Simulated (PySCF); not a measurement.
# One shape, several levels: ZnH2SeO (SMILES [OH][Zn][SeH])

We compute a comparison of 6 runs (HF/STO-3G, HF/3-21G, B3LYP/6-31G*, PBE0/def2-SVP, MP2/def2-SVP) of ZnH2SeO. Input form: a Python script.

Program for the calculation: PySCF 2.14.0.

## 1. The system as given

ZnH2SeO has 5 atoms, charge 0, and is taken as a singlet. As SMILES, `[OH][Zn][SeH]`. The shape comes from GFN2-xTB, which is rough for such elements, and wasn't checked as a minimum.

Bond lengths: O1–Zn2 1.712 Å, Zn2–Se3 2.278 Å, O1–H4 0.953 Å, Se3–H5 1.436 Å. Angles: O1–Zn2–Se3 136.8°, Zn2–O1–H4 129.4°, Zn2–Se3–H5 101.3°.

## 2. Energy and forces at HF/STO-3G (run 1)

input.py reads:

```python
import pyscf.grad
from pyscf import gto, scf

mol = gto.Mole()
mol.atom = [
    ('O', (-1.747500, -0.454270, -0.297650)),
    ('Zn', (-0.172660, 0.206530, -0.182130)),
    ('Se', (1.764640, -0.300100, 0.903410)),
    ('H', (-2.503270, -0.134430, -0.782010)),
    ('H', (2.658770, 0.682270, 0.358380)),
]
mol.verbose = 3
mol.max_memory = 1860
mol.basis = 'sto-3g'
mol.charge = 0
mol.build()

mf = scf.RHF(mol)
mf.conv_tol = 1e-10
mf.kernel()
if not mf.converged:
    mf = mf.newton().run(mf.mo_coeff, mf.mo_occ)

etot = mf.e_tot
print('E(%s) = %.9f' % ('HF', etot))
grad = mf.Gradients().kernel()
mf.analyze()
```

On the command line:

```sh
OMP_NUM_THREADS=1 python input.py
```

Standard output:

```text
converged SCF energy = -4205.88822697503
E(HF) = -4205.888226975
--------------- RHF gradients ---------------
         x                y                z
0 O    -0.1166073836    -0.0031343749    -0.0400031655
1 Zn     0.0973480412     0.0046365385     0.0343013674
2 Se    -0.0013032366     0.0204859922    -0.0162324134
3 H     0.0103439440    -0.0187294728     0.0159405837
4 H     0.0102186350    -0.0032586829     0.0059936278
----------------------------------------------
**** MO energy ****
MO #1   energy= -455.53806521719   occ= 2
MO #2   energy= -350.105247192225  occ= 2
MO #3   energy= -58.705078731002   occ= 2
MO #4   energy= -53.4195659864696  occ= 2
MO #5   energy= -53.4185052370987  occ= 2
MO #6   energy= -53.4177355868284  occ= 2
MO #7   energy= -43.8512705527314  occ= 2
MO #8   energy= -39.2276400158264  occ= 2
MO #9   energy= -39.1892879913986  occ= 2
MO #10  energy= -39.1860525060632  occ= 2
MO #11  energy= -20.1684885578325  occ= 2
MO #12  energy= -8.17461993445523  occ= 2
MO #13  energy= -6.01654713000898  occ= 2
MO #14  energy= -6.00983201019556  occ= 2
MO #15  energy= -6.00365937871663  occ= 2
MO #16  energy= -5.72264346973022  occ= 2
MO #17  energy= -3.97587773083323  occ= 2
MO #18  energy= -3.94413391889704  occ= 2
MO #19  energy= -3.94041710626083  occ= 2
MO #20  energy= -1.63352352732549  occ= 2
MO #21  energy= -1.63175532156374  occ= 2
MO #22  energy= -1.62589696388511  occ= 2
MO #23  energy= -1.61930346164715  occ= 2
MO #24  energy= -1.61887610419973  occ= 2
MO #25  energy= -1.22673965701773  occ= 2
MO #26  energy= -0.79847571008263  occ= 2
MO #27  energy= -0.671018676170246 occ= 2
MO #28  energy= -0.663196363155538 occ= 2
MO #29  energy= -0.590944188329536 occ= 2
MO #30  energy= -0.564921866601853 occ= 2
MO #31  energy= -0.562066044477089 occ= 2
MO #32  energy= -0.462638122325623 occ= 2
MO #33  energy= -0.412675254165362 occ= 2
MO #34  energy= -0.374130404205962 occ= 2
MO #35  energy= -0.349204301266906 occ= 2
MO #36  energy= -0.254775209594024 occ= 2
MO #37  energy= -0.190602963849486 occ= 2
MO #38  energy= 0.224571533802701  occ= 0
MO #39  energy= 0.257857578656071  occ= 0
MO #40  energy= 0.390388065749185  occ= 0
MO #41  energy= 0.463965161729558  occ= 0
MO #42  energy= 0.554630618163235  occ= 0
MO #43  energy= 0.758613184481058  occ= 0
 ** Mulliken atomic charges  **
charge of    0O =     -0.74968
charge of    1Zn =      1.19386
charge of    2Se =     -0.58759
charge of    3H =      0.15722
charge of    4H =     -0.01381
Dipole moment(X, Y, Z, Debye): -1.66290,  1.06276, -1.46349
```

Run time: 2 s. Hardware: 1 thread of Arm Neoverse V2, shared host; peak memory 0.12 GiB.

## 3. Energy and forces at HF/3-21G (run 2)

input.py reads:

```python
# [OH][Zn][SeH]
import pyscf.grad
from pyscf import gto

mol = gto.M(
    atom=[
    ('O', (-1.747500, -0.454270, -0.297650)),
    ('Zn', (-0.172660, 0.206530, -0.182130)),
    ('Se', (1.764640, -0.300100, 0.903410)),
    ('H', (-2.503270, -0.134430, -0.782010)),
    ('H', (2.658770, 0.682270, 0.358380)),
],
    basis='3-21g',
    charge=0,
    verbose=3,
    max_memory=1860,
)

mf = mol.RHF()
mf.conv_tol = 1e-10
mf.kernel()
if not mf.converged:
    mf = mf.newton().run(mf.mo_coeff, mf.mo_occ)

etot = mf.e_tot
print('E(%s) = %.9f' % ('HF', etot))
grad = mf.Gradients().kernel()
dip = mf.dip_moment()
pop, q = mf.mulliken_pop()
```

On the command line:

```sh
OMP_NUM_THREADS=1 python input.py
```

Standard output:

```text
converged SCF energy = -4233.11465603711
E(HF) = -4233.114656037
--------------- RHF gradients ---------------
         x                y                z
0 O     0.0065514405    -0.0080287349     0.0080943342
1 Zn     0.0084155529     0.0049444442    -0.0001730259
2 Se    -0.0138156356     0.0090675626    -0.0133391842
3 H     0.0098459715     0.0037171558     0.0008438261
4 H    -0.0109973293    -0.0097004278     0.0045740498
----------------------------------------------
Dipole moment(X, Y, Z, Debye): -0.98324,  3.77694, -3.13010
 ** Mulliken pop  **
pop of  0 O 1s            1.98512
pop of  0 O 2s            0.40826
pop of  0 O 3s            1.47567
pop of  0 O 2px           0.61801
pop of  0 O 2py           0.73866
pop of  0 O 2pz           0.73965
pop of  0 O 3px           0.83112
pop of  0 O 3py           1.03356
pop of  0 O 3pz           1.01964
pop of  1 Zn 1s           1.99989
pop of  1 Zn 2s           1.99897
pop of  1 Zn 3s           1.99556
pop of  1 Zn 4s           0.63923
pop of  1 Zn 5s           0.00321
pop of  1 Zn 2px          1.99934
pop of  1 Zn 2py          1.99925
pop of  1 Zn 2pz          1.99926
pop of  1 Zn 3px          1.99330
pop of  1 Zn 3py          1.98922
pop of  1 Zn 3pz          1.98951
pop of  1 Zn 4px          0.37891
pop of  1 Zn 4py          0.11928
pop of  1 Zn 4pz          0.17133
pop of  1 Zn 5px         -0.01538
pop of  1 Zn 5py          0.05443
pop of  1 Zn 5pz          0.04442
pop of  1 Zn 3dxy         1.00831
pop of  1 Zn 3dyz         1.02677
pop of  1 Zn 3dz^2        1.01482
pop of  1 Zn 3dxz         1.01538
pop of  1 Zn 3dx2-y2      0.99627
pop of  1 Zn 4dxy         0.95717
pop of  1 Zn 4dyz         0.96967
pop of  1 Zn 4dz^2        0.96246
pop of  1 Zn 4dxz         0.96182
pop of  1 Zn 4dx2-y2      0.95191
pop of  2 Se 1s           1.99982
pop of  2 Se 2s           1.99722
pop of  2 Se 3s           2.00049
pop of  2 Se 4s           0.75153
pop of  2 Se 5s           1.18817
pop of  2 Se 2px          1.99737
pop of  2 Se 2py          1.99750
pop of  2 Se 2pz          1.99761
pop of  2 Se 3px          1.98731
pop of  2 Se 3py          1.98840
pop of  2 Se 3pz          1.98927
pop of  2 Se 4px          0.62723
pop of  2 Se 4py          0.67274
pop of  2 Se 4pz          0.71645
pop of  2 Se 5px          0.57273
pop of  2 Se 5py          0.82377
pop of  2 Se 5pz          0.98489
pop of  2 Se 3dxy         1.99816
pop of  2 Se 3dyz         1.99891
pop of  2 Se 3dz^2        1.99950
pop of  2 Se 3dxz         1.99861
pop of  2 Se 3dx2-y2      1.99918
pop of  3 H 1s            0.43242
pop of  3 H 2s            0.18540
pop of  4 H 1s            0.42651
pop of  4 H 2s            0.59478
 ** Mulliken atomic charges  **
charge of    0O =     -0.84968
charge of    1Zn =      0.77569
charge of    2Se =     -0.28690
charge of    3H =      0.38217
charge of    4H =     -0.02129
```

It took 1.9 s on 1 thread of Arm Neoverse V2, shared host; peak memory 0.13 GiB.

Runs 3 to 5 aren't shown in full; the table further down has their settings and results.

## 4. Energy and gradient at MP2/def2-SVP (run 6)

calc.py reads:

```python
from pyscf import gto, scf, mp

mol = gto.M(
    atom='''
O     -3.302296    -0.858446    -0.562477
Zn    -0.326280     0.390285    -0.344176
Se     3.334686    -0.567107     1.707197
H     -4.730495    -0.254036    -1.477785
H      5.024347     1.289303     0.677240
''',
    unit='bohr',
    basis='def2-svp',
    verbose=4,
    charge=0,
    max_memory=1860,
)

myscf = scf.RHF(mol)
myscf.conv_tol = 1e-10
myscf.kernel()
if not myscf.converged:
    myscf = myscf.newton().run(myscf.mo_coeff, myscf.mo_occ)

pt = mp.MP2(myscf, frozen=15).run()
e_final = pt.e_tot
print(f'total energy: {e_final:.8f} hartree')
grad = pt.nuc_grad_method().kernel()
myscf.analyze()
```

On the command line:

```sh
OMP_NUM_THREADS=1 python calc.py
```

Standard output:

```text
PySCF version 2.14.0

[INPUT] num. atoms = 5
[INPUT] num. electrons = 74
[INPUT] charge = 0
[INPUT] spin (= nelec alpha-beta = 2S) = 0
[INPUT] symmetry False subgroup None
[INPUT] Mole.unit = bohr
[INPUT] Symbol           X                Y                Z      unit          X                Y                Z       unit  Magmom
[INPUT]  1 O     -1.747499786912  -0.454270060005  -0.297650010067 AA   -3.302296000000  -0.858446000000  -0.562477000000 Bohr   0.0
[INPUT]  2 Zn    -0.172659940379   0.206529927764  -0.182130095746 AA   -0.326280000000   0.390285000000  -0.344176000000 Bohr   0.0
[INPUT]  3 Se     1.764639836774  -0.300100100553   0.903409746951 AA    3.334686000000  -0.567107000000   1.707197000000 Bohr   0.0
[INPUT]  4 H     -2.503270150371  -0.134430061953  -0.782010144639 AA   -4.730495000000  -0.254036000000  -1.477785000000 Bohr   0.0
[INPUT]  5 H      2.658769932154   0.682269765571   0.358379974323 AA    5.024347000000   1.289303000000   0.677240000000 Bohr   0.0

[... 71 lines left out ...]
One-electron Energy =                -6699.417543759594992
[... 10 lines left out ...]
MO #6   energy= -54.2060765329653  occ= 2
[... 8 lines left out ...]
MO #15  energy= -6.60214330540217  occ= 2
[... 8 lines left out ...]
MO #24  energy= -2.58865208846699  occ= 2
[... 8 lines left out ...]
MO #33  energy= -0.499745237945582 occ= 2
[... 8 lines left out ...]
MO #42  energy= 0.24108905842245   occ= 0
[... 8 lines left out ...]
MO #51  energy= 0.770599591031205  occ= 0
[... 8 lines left out ...]
MO #60  energy= 1.57583958041232   occ= 0
[... 8 lines left out ...]
MO #69  energy= 2.319394766958     occ= 0
[... 8 lines left out ...]
MO #78  energy= 3.65807735108491   occ= 0
[... 8 lines left out ...]
MO #87  energy= 7.06972558698356   occ= 0
[... 56 lines left out ...]
pop of  2 Se 3py          1.99995
pop of  2 Se 3pz          1.99996
pop of  2 Se 4px          1.36891
pop of  2 Se 4py          1.59595
pop of  2 Se 4pz          1.79849
pop of  2 Se 5px          0.00396
pop of  2 Se 5py          0.00411
pop of  2 Se 5pz          0.00269
pop of  2 Se 3dxy         1.99996
pop of  2 Se 3dyz         1.99998
pop of  2 Se 3dz^2        1.99999
pop of  2 Se 3dxz         1.99998
pop of  2 Se 3dx2-y2      1.99999
pop of  2 Se 4dxy         0.00826
pop of  2 Se 4dyz         0.00519
pop of  2 Se 4dz^2        0.00290
pop of  2 Se 4dxz         0.00915
pop of  2 Se 4dx2-y2      0.00282
pop of  2 Se 5dxy         0.00025
pop of  2 Se 5dyz         0.00009
pop of  2 Se 5dz^2        0.00005
pop of  2 Se 5dxz         0.00013
pop of  2 Se 5dx2-y2      0.00003
pop of  3 H 1s            0.67207
pop of  3 H 2s            0.01404
pop of  3 H 2px           0.00179
pop of  3 H 2py           0.00155
pop of  3 H 2pz           0.00165
pop of  4 H 1s            0.95915
pop of  4 H 2s            0.00595
pop of  4 H 2px           0.00233
pop of  4 H 2py           0.00269
pop of  4 H 2pz           0.00112
 ** Mulliken atomic charges  **
charge of    0O =     -1.04142
charge of    1Zn =      1.29995
charge of    2Se =     -0.59618
charge of    3H =      0.30890
charge of    4H =      0.02875
Dipole moment(X, Y, Z, Debye): -0.59148,  3.57262, -2.81906
```

It took 12 s on 1 thread of Arm Neoverse V2, shared host; peak memory 0.8 GiB.

## 5. The series

```csv
run,level,integration grid,Cartesian functions,energy (Eh),dipole moment (D) of the reference,HOMO energy (eV),LUMO energy (eV),wall time
1,HF/STO-3G,–,no,-4205.888227,2.46,-5.19,6.11,2 s
2,HF/3-21G,–,no,-4233.114656,5.00,-9.17,0.51,1.9 s
3,B3LYP/6-31G* (spherical functions),5,no,-4256.861811,3.49,-6.47,-2.04,28 s
4,PBE0/def2-SVP,5,no,-4256.185298,3.69,-6.62,-1.53,22 s
5,B3LYP/6-31G* (Cartesian functions),5,yes,-4256.880763,3.53,-6.46,-2.04,31 s
6,MP2/def2-SVP,–,no,-4253.901562,4.59,-9.18,1.05,12 s
```

## 6. What came out

| quantity | value |
| --- | --- |
| run 6: total energy | -4253.90156 Eh |
| run 6: dipole moment (Hartree–Fock density) | 4.59 D |
| run 6: HOMO energy (Hartree–Fock orbitals) | -9.18 eV |
| run 6: LUMO energy (Hartree–Fock orbitals) | 1.05 eV |
| run 6: HOMO–LUMO gap (Hartree–Fock orbitals) | 10.24 eV |
| run 6: correlation energy (15 core orbitals frozen) | -794.8 mEh |
| run 6: largest force on an atom | 1.722 eV/Å |

**Reading.** Over runs 1, 2, 3, 4, 5 the dipole moment (its size) runs from 2.46 D (HF/STO-3G) to 5.00 D (HF/3-21G). Over runs 1, 2, 3, 4, 5 the HOMO–LUMO gap runs from 4.42 eV (B3LYP/6-31G*) to 11.30 eV (HF/STO-3G). The two ends differ in method and basis. Totals of different functionals can't be ranked against each other. In run 1 the basis is minimal, so the values are rough. All runs together took 96 s, the longest 31 s.
